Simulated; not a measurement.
# RbCaBr3: a trial structure relaxed, part 2 of 3

Where does RbCaBr3 go from the start given, tetragonal perovskite type (P4mm, No. 99)?

DFT PBE, scalar-relativistic, plane waves, PAW. The steps go on from the part before.

### Step 3. Rough relaxation on the coarse mesh

input.yaml reads:

```yaml
crystal:
  lattice:
    - [5.3888353006, 0.0, 0.0]
    - [0.0, 5.3888353006, 0.0]
    - [0.0, 0.0, 5.456364565]
  atoms:
    - { symbol: Rb, position: [0.5, 0.5, 0.515] }
    - { symbol: Ca, position: [0.0, 0.0, 0.0] }
    - { symbol: Br, position: [0.5, 0.5, 0.975] }
    - { symbol: Br, position: [0.0, 0.5, 0.485] }
    - { symbol: Br, position: [0.5, 0.0, 0.485] }
basis:
  ecutwfc: 420
kpoints:
  mp_grid: { grid: [4, 4, 4] }
hamiltonian:
  xc: pbe
scf:
  occupations: { method: gaussian, width: 0.1 }
  lower_state_search: "off"
output:
  forces: true
  stress: true
  eigenvalues: true
relax:
  adjacent_minimum: "off"
  f_tol: 0.04
  max_steps: 70
  cell: { stress_tol: 0.4 }
```

Run with:

```console
dft run input.yaml --threads 1 --pin off --max-ram 2560MiB --backend cpu --events-out ev --progress --plain --runs-dir out
```

The log of the run:

```text
Warning: RAYON_NUM_THREADS=1 ignored (pool sized by the plan → 1); use --threads N
Engine: dft, aarch64-unknown-linux-gnu
Pseudopotentials: kind: paw
Pseudopotential: Rb, paw, valence charge 9, recommended cutoff 420 eV (normal), Rb.paw
Pseudopotential: Ca, paw, valence charge 10, recommended cutoff 420 eV (normal), Ca.paw
Pseudopotential: Br, paw, valence charge 7, recommended cutoff 420 eV (normal), Br.paw
Functional definition: PBE
  parameter kappa = 0.804
  parameter beta = 0.06672455060314922
  exchange = pbe_x(kappa = kappa, mu = beta*pi^2/3)
  correlation = pbe_c(beta = beta)
Crystal: 5 atoms, lattice volume = 158.450 Å³
Basis set: ecut = 420 eV, 3095 PW (Γ), exchange–correlation on 80×80×80 points (8 copies of the dense FFT grid, shifted against one another)
Bands: 25, of which v1, the nominal top of the filled ones, is band 20 counted from 1 (19 counted from 0)
Symmetry: 8 space group operations
Space group: P4mm (ITA 99), of the structure as read, at distance tolerance 5.4e-5 Å
k-points: 18 of 64 (time reversal used)
Non-local potential: Rb, projectors of the file, l = 0: 3, l = 1: 2, l = 2: 2
Non-local potential: Ca, projectors of the file, l = 0: 3, l = 1: 2, l = 2: 2
Non-local potential: Br, projectors of the file, l = 0: 2, l = 1: 2, l = 2: 2
PAW form: soft (Blöchl's): semilocal exchange-correlation on the pseudo side does not see the compensation charge
PAW one-centre angular grid: Rb, 110 points (default); XC on 64 Gauss nodes
PAW one-centre angular grid: Ca, 110 points (default); XC on 64 Gauss nodes
PAW one-centre angular grid: Br, 110 points (default); XC on 64 Gauss nodes
Initial density: superposition of atomic densities (neutral atoms: chi_scale 0, normalization atom), corrected by the library's trained network
Initial wavefunctions: pseudopotential atomic-orbital guess
Functional: x = pbe(κ = 0.804, μ = 0.2195149727645171), c = pbe(β = 0.06672455060314922)
SCF iter   1: F=—  HF=-13436.783357 eV  |F-HF|=—  |Δ(HF+E_count)|=         —  Δρ=3.55e-3  dr2=6.16e-2  ethr=1.77e-3  ⟨swp⟩=7.4  Hψ=2447  notcnv=0
preconditioner: auto → Resta (q_TF=auto, 2.169 Å⁻¹)  ε∞=5.0  [insulator: Δε(μ)=0.893 eV  Ē_g=8.095 eV  σ=0.100 eV  W_gap=1.00  n_scr=26 (ndim 8)  ℏωp=16.2 eV  f_vac=0.004  D(μ)=0.00/eV (n_scr^D=0)  ε∞_Penn≈5.0]
SCF iter   2: F=—  HF=-13436.773103 eV  |F-HF|=—  |Δ(HF+E_count)|=   1.03e-2  Δρ=1.71e-3  dr2=1.51e-2  ethr=1.54e-4  ⟨swp⟩=2.1  Hψ=775  notcnv=0  defer=14
SCF iter   3: F=—  HF=-13436.768728 eV  |F-HF|=—  |Δ(HF+E_count)|=   4.37e-3  Δρ=5.00e-4  dr2=1.94e-3  ethr=3.77e-5  ⟨swp⟩=2.3  Hψ=645  notcnv=0  defer=14
SCF iter   4: F=—  HF=-13436.768213 eV  |F-HF|=—  |Δ(HF+E_count)|=   5.15e-4  Δρ=1.76e-4  dr2=9.38e-5  ethr=4.84e-6  ⟨swp⟩=2.1  Hψ=636  notcnv=0  defer=14
SCF iter   5: F=—  HF=-13436.768258 eV  |F-HF|=—  |Δ(HF+E_count)|=   4.51e-5  Δρ=3.28e-5  dr2=1.72e-6  ethr=2.35e-7  ⟨swp⟩=2.3  Hψ=694  notcnv=0  defer=14
SCF iter   6: F=—  HF=-13436.768261 eV  |F-HF|=—  |Δ(HF+E_count)|=   2.37e-6  Δρ=7.58e-6  dr2=1.12e-7  ethr=4.29e-9  ⟨swp⟩=2.0  Hψ=699  notcnv=0  defer=14
SCF iter   7: F=-13436.768261 eV  HF=-13436.768261 eV  |F-HF|=1.88e-8  |Δ(HF+E_count)|=   1.66e-7  Δρ=2.06e-6  dr2=1.09e-8  ethr=2.50e-10  ⟨swp⟩=9.9  Hψ=2508  notcnv=0
SCF 1 converged in 7 iterations: F = -13436.768261 eV  dr2 = 1.09e-8
relax step   1: F+E_penalty+E_count = -13436.76826095 eV  Δ(F+E_penalty+E_count) = +0.000e0 eV  max|allowed force component| = 3.780e0 eV/Å  Δτ_max = 0.0000 Å  P = +12.021 GPa  Ω = 158.450 Å³  (7 SCF iters, dr2 threshold 1.00e-7 eV, accepted)
Crystal: 5 atoms, lattice volume = 174.871 Å³
Basis set: ecut = 420 eV, 3407 PW (Γ), exchange–correlation on 80×80×80 points (8 copies of the dense FFT grid, shifted against one another)
Initial density: handed on by an earlier stage of this run
Initial wavefunctions: those handed on with the density
iter 1 solved again at ethr=1.34e-4 eV; its pass at ethr=3.10e-3 eV (dr2=5.37e-2 eV) is discarded
SCF iter   1: F=—  HF=-13438.003433 eV  |F-HF|=—  |Δ(HF+E_count)|=         —  Δρ=4.54e-3  dr2=5.35e-2  ethr=1.34e-4  ⟨swp⟩=1.9  Hψ=2579  notcnv=0
preconditioner: auto → Resta (q_TF=auto, 2.134 Å⁻¹)  ε∞=5.2  [insulator: Δε(μ)=0.883 eV  Ē_g=7.529 eV  σ=0.100 eV  W_gap=1.00  n_scr=26 (ndim 8)  ℏωp=15.4 eV  f_vac=0.031  D(μ)=0.00/eV (n_scr^D=0)  ε∞_Penn≈5.2]
SCF iter   2: F=—  HF=-13437.989748 eV  |F-HF|=—  |Δ(HF+E_count)|=   1.37e-2  Δρ=2.44e-3  dr2=1.68e-2  ethr=1.34e-4  ⟨swp⟩=2.9  Hψ=737  notcnv=0
SCF iter   3: F=—  HF=-13437.984434 eV  |F-HF|=—  |Δ(HF+E_count)|=   5.31e-3  Δρ=4.90e-4  dr2=8.46e-4  ethr=4.21e-5  ⟨swp⟩=2.1  Hψ=702  notcnv=0
SCF iter   4: F=—  HF=-13437.984542 eV  |F-HF|=—  |Δ(HF+E_count)|=   1.08e-4  Δρ=1.26e-4  dr2=5.66e-5  ethr=2.12e-6  ⟨swp⟩=2.8  Hψ=964  notcnv=0
SCF iter   5: F=—  HF=-13437.984641 eV  |F-HF|=—  |Δ(HF+E_count)|=   9.92e-5  Δρ=3.68e-5  dr2=3.81e-6  ethr=1.42e-7  ⟨swp⟩=2.7  Hψ=833  notcnv=0
SCF iter   6: F=-13437.984646 eV  HF=-13437.984645 eV  |F-HF|=4.32e-7  |Δ(HF+E_count)|=   4.46e-6  Δρ=1.12e-5  dr2=4.67e-7  ethr=1.25e-9  ⟨swp⟩=7.7  Hψ=2289  notcnv=0
SCF 2 converged in 6 iterations: F = -13437.984646 eV  dr2 = 4.67e-7
relax step   2: F+E_penalty+E_count = -13437.98464578 eV  Δ(F+E_penalty+E_count) = -1.216e0 eV  max|allowed force component| = 1.260e0 eV/Å  Δτ_max = 0.1947 Å  P = +6.489 GPa  Ω = 174.871 Å³  energy of the carried Pulay correction = -9.010e-4 eV  (6 SCF iters, dr2 threshold 5.00e-7 eV, accepted)
Crystal: 5 atoms, lattice volume = 193.787 Å³
Basis set: ecut = 420 eV, 3791 PW (Γ), exchange–correlation on 80×80×80 points (8 copies of the dense FFT grid, shifted against one another)
iter 1 solved again at ethr=2.99e-4 eV; its pass at ethr=3.10e-3 eV (dr2=1.19e-1 eV) is discarded
SCF iter   1: F=—  HF=-13438.632543 eV  |F-HF|=—  |Δ(HF+E_count)|=         —  Δρ=5.64e-3  dr2=1.19e-1  ethr=2.99e-4  ⟨swp⟩=1.9  Hψ=2533  notcnv=0
preconditioner: auto → Resta (q_TF=auto, 2.097 Å⁻¹)  ε∞=5.2  [insulator: Δε(μ)=1.031 eV  Ē_g=7.151 eV  σ=0.100 eV  W_gap=1.00  n_scr=26 (ndim 8)  ℏωp=14.6 eV  f_vac=0.071  D(μ)=0.00/eV (n_scr^D=0)  ε∞_Penn≈5.2]
SCF iter   2: F=—  HF=-13438.601696 eV  |F-HF|=—  |Δ(HF+E_count)|=   3.08e-2  Δρ=2.75e-3  dr2=2.93e-2  ethr=2.98e-4  ⟨swp⟩=2.7  Hψ=840  notcnv=0
SCF iter   3: F=—  HF=-13438.593885 eV  |F-HF|=—  |Δ(HF+E_count)|=   7.81e-3  Δρ=6.65e-4  dr2=1.81e-3  ethr=7.33e-5  ⟨swp⟩=2.0  Hψ=747  notcnv=0
SCF iter   4: F=—  HF=-13438.593958 eV  |F-HF|=—  |Δ(HF+E_count)|=   7.25e-5  Δρ=1.76e-4  dr2=1.19e-4  ethr=4.52e-6  ⟨swp⟩=2.9  Hψ=973  notcnv=0
SCF iter   5: F=—  HF=-13438.594081 eV  |F-HF|=—  |Δ(HF+E_count)|=   1.23e-4  Δρ=5.15e-5  dr2=1.48e-5  ethr=2.96e-7  ⟨swp⟩=2.7  Hψ=825  notcnv=0
SCF iter   6: F=—  HF=-13438.594093 eV  |F-HF|=—  |Δ(HF+E_count)|=   1.18e-5  Δρ=1.60e-5  dr2=1.05e-6  ethr=3.70e-8  ⟨swp⟩=2.7  Hψ=826  notcnv=0
SCF iter   7: F=-13438.594094 eV  HF=-13438.594094 eV  |F-HF|=9.74e-8  |Δ(HF+E_count)|=   1.19e-6  Δρ=4.60e-6  dr2=8.00e-8  ethr=1.25e-9  ⟨swp⟩=7.1  Hψ=2198  notcnv=0
SCF 3 converged in 7 iterations: F = -13438.594094 eV  dr2 = 8.00e-8
relax step   3: F+E_penalty+E_count = -13438.59409381 eV  Δ(F+E_penalty+E_count) = -6.094e-1 eV  max|allowed force component| = 5.975e-1 eV/Å  Δτ_max = 0.1117 Å  P = +2.930 GPa  Ω = 193.787 Å³  energy of the carried Pulay correction = -1.836e-3 eV  (7 SCF iters, dr2 threshold 5.00e-7 eV, accepted)
[... from here on, the SCF cycles and remarks between the steps are left out ...]
relax step   4: F+E_penalty+E_count = -13439.00717363 eV  Δ(F+E_penalty+E_count) = -4.131e-1 eV  max|allowed force component| = 9.782e-1 eV/Å  Δτ_max = 0.1964 Å  P = +1.444 GPa  Ω = 205.600 Å³  energy of the carried Pulay correction = -2.370e-3 eV  (7 SCF iters, dr2 threshold 5.00e-7 eV, accepted)
relax step   5: F+E_penalty+E_count = -13439.43188928 eV  Δ(F+E_penalty+E_count) = -4.247e-1 eV  max|allowed force component| = 1.228e0 eV/Å  Δτ_max = 0.1951 Å  P = +0.929 GPa  Ω = 210.978 Å³  energy of the carried Pulay correction = -2.603e-3 eV  (7 SCF iters, dr2 threshold 5.00e-7 eV, accepted)
relax step   6: F+E_penalty+E_count = -13439.93673685 eV  Δ(F+E_penalty+E_count) = -5.048e-1 eV  max|allowed force component| = 1.230e0 eV/Å  Δτ_max = 0.1950 Å  P = +0.617 GPa  Ω = 214.852 Å³  energy of the carried Pulay correction = -2.766e-3 eV  (7 SCF iters, dr2 threshold 5.00e-7 eV, accepted)
relax step   7: F+E_penalty+E_count = -13440.41236672 eV  Δ(F+E_penalty+E_count) = -4.756e-1 eV  max|allowed force component| = 9.995e-1 eV/Å  Δτ_max = 0.1950 Å  P = +0.337 GPa  Ω = 219.628 Å³  energy of the carried Pulay correction = -2.963e-3 eV  (7 SCF iters, dr2 threshold 5.00e-7 eV, accepted)
relax step   8: F+E_penalty+E_count = -13440.86453094 eV  Δ(F+E_penalty+E_count) = -4.522e-1 eV  max|allowed force component| = 5.739e-1 eV/Å  Δτ_max = 0.1950 Å  P = +0.319 GPa  Ω = 221.953 Å³  energy of the carried Pulay correction = -3.057e-3 eV  (7 SCF iters, dr2 threshold 5.00e-7 eV, accepted)
relax step   9: F+E_penalty+E_count = -13441.22789995 eV  Δ(F+E_penalty+E_count) = -3.634e-1 eV  max|allowed force component| = 2.438e-1 eV/Å  Δτ_max = 0.1957 Å  P = +0.321 GPa  Ω = 224.427 Å³  energy of the carried Pulay correction = -3.156e-3 eV  (7 SCF iters, dr2 threshold 5.00e-7 eV, accepted)
relax step  10: F+E_penalty+E_count = -13441.37056746 eV  Δ(F+E_penalty+E_count) = -1.427e-1 eV  max|allowed force component| = 3.266e-1 eV/Å  Δτ_max = 0.0417 Å  P = +0.344 GPa  Ω = 224.514 Å³  energy of the carried Pulay correction = -3.160e-3 eV  (6 SCF iters, dr2 threshold 5.00e-7 eV, accepted)
relax step  11: F+E_penalty+E_count = -13441.48920181 eV  Δ(F+E_penalty+E_count) = -1.186e-1 eV  max|allowed force component| = 3.613e-1 eV/Å  Δτ_max = 0.1931 Å  P = +0.279 GPa  Ω = 221.355 Å³  energy of the carried Pulay correction = -3.033e-3 eV  (6 SCF iters, dr2 threshold 5.00e-7 eV, accepted)
relax step  12: F+E_penalty+E_count = -13441.58248666 eV  Δ(F+E_penalty+E_count) = -9.328e-2 eV  max|allowed force component| = 6.492e-2 eV/Å  Δτ_max = 0.0850 Å  P = -0.199 GPa  Ω = 220.320 Å³  energy of the carried Pulay correction = -2.991e-3 eV  (6 SCF iters, dr2 threshold 5.00e-7 eV, accepted)
relax step  13: F+E_penalty+E_count = -13441.60176794 eV  Δ(F+E_penalty+E_count) = -1.928e-2 eV  max|allowed force component| = 1.591e-1 eV/Å  Δτ_max = 0.1008 Å  P = -0.156 GPa  Ω = 211.918 Å³  energy of the carried Pulay correction = -2.643e-3 eV  (6 SCF iters, dr2 threshold 5.00e-7 eV, accepted)
relax step  14: F+E_penalty+E_count = -13441.60717526 eV  Δ(F+E_penalty+E_count) = -5.407e-3 eV  max|allowed force component| = 9.055e-2 eV/Å  Δτ_max = 0.0566 Å  P = +0.175 GPa  Ω = 212.524 Å³  energy of the carried Pulay correction = -2.669e-3 eV  (6 SCF iters, dr2 threshold 5.00e-7 eV, accepted)
relax step  15: F+E_penalty+E_count = -13441.61093782 eV  Δ(F+E_penalty+E_count) = -3.763e-3 eV  max|allowed force component| = 8.914e-3 eV/Å  Δτ_max = 0.0228 Å  P = +0.029 GPa  Ω = 212.760 Å³  energy of the carried Pulay correction = -2.678e-3 eV  (5 SCF iters, dr2 threshold 5.00e-7 eV, accepted)
relax step  16: F+E_penalty+E_count = -13441.82778008 eV  Δ(F+E_penalty+E_count) = -2.168e-1 eV  max|allowed force component| = 1.063e-2 eV/Å  Δτ_max = 0.0000 Å  P = +1.066 GPa  Ω = 212.760 Å³  stress off target by 2.79e0 GPa  SCF on the basis re-selected at this cell (its energy is not comparable with the rows above)  (6 SCF iters)
relax step  17: F+E_penalty+E_count = -13441.92644810 eV  Δ(F+E_penalty+E_count) = -9.867e-2 eV  max|allowed force component| = 2.877e-1 eV/Å  Δτ_max = 0.0168 Å  P = +0.641 GPa  Ω = 218.162 Å³  energy of the carried Pulay correction = -1.942e-4 eV  (5 SCF iters, dr2 threshold 5.00e-7 eV, accepted)
relax step  18: F+E_penalty+E_count = -13442.01778435 eV  Δ(F+E_penalty+E_count) = -9.134e-2 eV  max|allowed force component| = 1.227e-1 eV/Å  Δτ_max = 0.0448 Å  P = +0.387 GPa  Ω = 220.018 Å³  energy of the carried Pulay correction = -2.613e-4 eV  (6 SCF iters, dr2 threshold 5.00e-7 eV, accepted)
relax step  19: F+E_penalty+E_count = -13442.06994140 eV  Δ(F+E_penalty+E_count) = -5.216e-2 eV  max|allowed force component| = 5.998e-2 eV/Å  Δτ_max = 0.0315 Å  P = +0.207 GPa  Ω = 222.933 Å³  energy of the carried Pulay correction = -3.697e-4 eV  (6 SCF iters, dr2 threshold 5.00e-7 eV, accepted)
relax step  20: F+E_penalty+E_count = -13442.08583646 eV  Δ(F+E_penalty+E_count) = -1.590e-2 eV  max|allowed force component| = 2.096e-2 eV/Å  Δτ_max = 0.0307 Å  P = +0.037 GPa  Ω = 225.537 Å³  energy of the carried Pulay correction = -4.682e-4 eV  (6 SCF iters, dr2 threshold 5.00e-7 eV, accepted)
Basis set: ecut = 420 eV, 4397 PW (Γ), exchange–correlation on 72×72×120 points (8 copies of the dense FFT grid, shifted against one another)
iter 1 solved again at ethr=2.81e-6 eV; its pass at ethr=3.10e-3 eV (dr2=1.12e-3 eV) is discarded
SCF iter   1: F=—  HF=-13442.087768 eV  |F-HF|=—  |Δ(HF+E_count)|=         —  Δρ=8.71e-5  dr2=1.86e-6  ethr=2.81e-6  ⟨swp⟩=3.2  Hψ=4001  notcnv=0
eigensolver tolerance schedule: the retry pair's looser diagonalisation over-reported the residual by 605.22 of it (diagonalisation noise at 1.22 of the residual, at the tolerance the schedule requests for it); recorded, not acted on — ethr = c·dr2/N_el stays at c = 1.0e-1
preconditioner: auto → Resta (q_TF=auto, 2.045 Å⁻¹)  ε∞=2.9  [insulator: Δε(μ)=2.788 eV  Ē_g=9.771 eV  σ=0.100 eV  W_gap=1.00  n_scr=36 (ndim 8)  ℏωp=13.5 eV  f_vac=0.235  D(μ)=0.00/eV (n_scr^D=0)  ε∞_Penn≈2.9]
SCF iter   2: F=—  HF=-13442.087786 eV  |F-HF|=—  |Δ(HF+E_count)|=   1.77e-5  Δρ=4.53e-5  dr2=5.01e-7  ethr=4.64e-9  ⟨swp⟩=2.8  Hψ=861  notcnv=0
SCF iter   3: F=—  HF=-13442.087791 eV  |F-HF|=—  |Δ(HF+E_count)|=   4.82e-6  Δρ=2.23e-6  dr2=9.70e-9  ethr=1.25e-9  ⟨swp⟩=2.0  Hψ=720  notcnv=0
SCF iter   4: F=-13442.087791 eV  HF=-13442.087791 eV  |F-HF|=9.55e-10  |Δ(HF+E_count)|=   4.78e-9  Δρ=6.49e-7  dr2=1.07e-9  ethr=8.00e-12  ⟨swp⟩=6.1  Hψ=2142  notcnv=0
SCF 21 converged in 4 iterations: F = -13442.087791 eV  dr2 = 1.07e-9
relax step  21: F+E_penalty+E_count = -13442.08779060 eV  Δ(F+E_penalty+E_count) = -1.954e-3 eV  max|allowed force component| = 2.082e-2 eV/Å  Δτ_max = 0.0000 Å  P = +0.055 GPa  Ω = 225.537 Å³  stress off target by 6.06e-2 GPa  SCF on the basis re-selected at this cell (its energy is not comparable with the rows above)  (4 SCF iters)
basis re-selected at this cell: Δ(F+E_penalty+E_count) = -1.954e-3 eV, ΔP = +0.018 GPa vs the last step (what re-selecting the basis moved, of the pressure what is left beyond the Pulay correction that the steps carried, after the strain that the cell walked since its last selection, with what the two solves' SCF thresholds leave and, on support functions, any second-order correction that the steps lacked; it is no measure of the basis error at this ecutwfc). The dense FFT grid was sized anew with the basis: this SCF ran on 36×36×60 points, the steps before it on 36×36×54, so part of this shift can come from that change (see relax.cell in the input reference). This SCF's stress stands 6.06e-2 GPa from its target on what of the cell is left free (relax.cell.stress_tol is 4.00e-1 GPa) and its largest allowed force component is 2.08e-2 eV/Å (relax.f_tol is 4.00e-2 eV/Å): within both
SCF converged after 4 iterations
Free energy (F): -13442.087791 eV
Harris-Foulkes:  -13442.087791 eV  (|F-HF|=9.55e-10)
Internal energy: -13442.087791 eV  (E = F + TS)
E sigma→0 (E₀):  -13442.087791 eV
Fermi energy:    2.447486 eV
--- Per-component energies (eV) ---
  E_band       = -380.471619
  E_kinetic    = 870.759395
  E_local      = -2848.753242  (includes V_loc(G=0)·N_el)
  E_nonlocal   = 447.197414
  E_hartree    = 953.403248
  E_xc         = -1062.739319
  E_vxc        = -620.478200  (∫ρ·V_xc dr)
  E_paw        = -10215.971241  (= ΣΔE_a)
  E_vpaw       = -136.004175  (= ΣTr[D̂ρ^β])
  E_aug_tail   = -0.000007  (compensation charges beyond the density's cutoff)
  E_ewald      = -1585.984039
  E_smearing   = -0.000000  (= −TS)
  E_closure    = 0.000000  (closes the sum)
  Σ components = -13442.087791   (vs F -13442.087791, Δ=0.00e0)
--- Forces (eV/Å), atoms counted from 1 ---
  atom   1  Rb     0.00000000    -0.00000000    -0.02082093
  atom   2  Ca     0.00000000    -0.00000000     0.01311064
  atom   3  Br     0.00000000     0.00000000     0.00472893
  atom   4  Br     0.00000000    -0.00000000     0.00148420
  atom   5  Br    -0.00000000     0.00000000     0.00148420
  max |Σ_I F_I| component: 1.30e-5 eV/Å
--- Stress (GPa, compression-positive) ---
        0.060586       0.000000      -0.000000
        0.000000       0.060586      -0.000000
       -0.000000      -0.000000       0.044082
  P = ⅓ Tr σ = 0.0551 GPa (0.551 kbar)
--- Band table (eV; the first three rows and the last of 18) ---
  k-point 0: bands = ["-39.6192", "-24.4774", "-20.6789", "-20.5559", "-20.5559", "-12.6848", "-12.1173", "-11.2444", "-8.6453", "-8.6453", "-8.4439", "-1.5425", "-1.5425", "-1.3478", "-0.5076", "0.4331", "0.4331", "0.7233", "0.7233", "0.7346", "3.8394", "5.2885", "5.3820", "6.1110", "6.2150"]
  k-point 1: bands = ["-39.6192", "-24.4774", "-20.6789", "-20.5559", "-20.5559", "-12.6864", "-12.1173", "-11.2406", "-8.6453", "-8.6453", "-8.4482", "-1.5438", "-1.5438", "-1.3133", "-0.5086", "0.4149", "0.4149", "0.6496", "0.7481", "0.7481", "4.0405", "5.2744", "5.2895", "6.0492", "6.1581"]
  k-point 2: bands = ["-39.6192", "-24.4774", "-20.6789", "-20.5559", "-20.5559", "-12.6879", "-12.1173", "-11.2367", "-8.6453", "-8.6453", "-8.4525", "-1.5451", "-1.5451", "-1.2767", "-0.5096", "0.3991", "0.3991", "0.5656", "0.7705", "0.7705", "4.3555", "4.9744", "5.2906", "5.8684", "6.2082"]
  k-point 17: bands = ["-39.6189", "-24.4745", "-20.6738", "-20.5699", "-20.5699", "-12.3643", "-12.3643", "-11.2238", "-8.6435", "-8.6435", "-8.5091", "-2.2800", "-1.6253", "-0.6641", "-0.6641", "0.0670", "0.4595", "0.4595", "0.7718", "1.0507", "5.0004", "5.2137", "5.4239", "5.4239", "5.7034"]
--- Relaxed structure (19 steps of the walk, 19 accepted, 2 SCFs on fresh bases) ---
  F+E_penalty+E_count = -13442.08779060 eV   max|allowed force component| = 2.082e-2 eV/Å   (the final SCF, on the basis selected at the relaxed cell)
  cell:  # Å, volume = 225.5369 Å³
    - [5.12882484462982, -8.151294657604867e-34, 5.765692686838733e-16]
    - [-1.96590047624588e-33, 5.12882484462982, 2.277567624919007e-33]
    - [5.837944474874512e-16, 2.3061085725918578e-33, 8.573967114486182]
  atoms:
    - { symbol: Rb, position: [0.5, 0.5, 0.5995207324451578] }
    - { symbol: Ca, position: [3.7498460525142165e-17, -1.0221428812890624e-33, 0.1906148319280907] }
    - { symbol: Br, position: [0.5, 0.5, 0.979923806970493] }
    - { symbol: Br, position: [-2.7547161925445567e-17, 0.5, 0.34497031432812936] }
    - { symbol: Br, position: [0.49999999999999994, -2.0013986486778847e-34, 0.34497031432812936] }
```

Wall time 3.3 min (1 thread of Arm Neoverse V1, shared host); peak memory 0.41 GiB.

Step by step:

```csv
step,energy from step 1 (eV/cell),largest force component (eV/Å),pressure (GPa),volume (Å³)
1,0.0000,3.7801,12.02,158.45
2,-1.2164,1.2600,6.49,174.87
3,-1.8258,0.5975,2.93,193.79
4,-2.2389,0.9782,1.44,205.60
5,-2.6636,1.2279,0.93,210.98
6,-3.1685,1.2305,0.62,214.85
7,-3.6441,0.9995,0.34,219.63
8,-4.0963,0.5739,0.32,221.95
9,-4.4596,0.2438,0.32,224.43
10,-4.6023,0.3266,0.34,224.51
11,-4.7209,0.3613,0.28,221.35
12,-4.8142,0.0649,-0.20,220.32
13,-4.8335,0.1591,-0.16,211.92
14,-4.8389,0.0906,0.18,212.52
15,-4.8427,0.0089,0.03,212.76
16,-5.0595,0.0106,1.07,212.76
17,-5.1582,0.2877,0.64,218.16
18,-5.2495,0.1227,0.39,220.02
19,-5.3017,0.0600,0.21,222.93
20,-5.3176,0.0210,0.04,225.54
21,-5.3195,0.0208,0.06,225.54
```

Step 1 is the start. Steps 16, 21 each repeat the geometry before them on a plane-wave basis chosen anew, so the energy can jump there without any move.

|  | before | after | change |
| --- | --- | --- | --- |
| a (Å) | 5.389 | 5.129 | -4.8 % |
| b (Å) | 5.389 | 5.129 | -4.8 % |
| c (Å) | 5.456 | 8.574 | +57.1 % |
| volume (Å³/atom) | 31.69 | 45.11 | +42.3 % |
| shortest distance (Å) | 2.510 | 2.886 | +15.0 % |
| space group (0.01 Å) | P4mm | P4mm | same |

Forces and stress were held to the start's 8 operations: a distortion of lower symmetry was not tested.

[end of part 2 of 3]
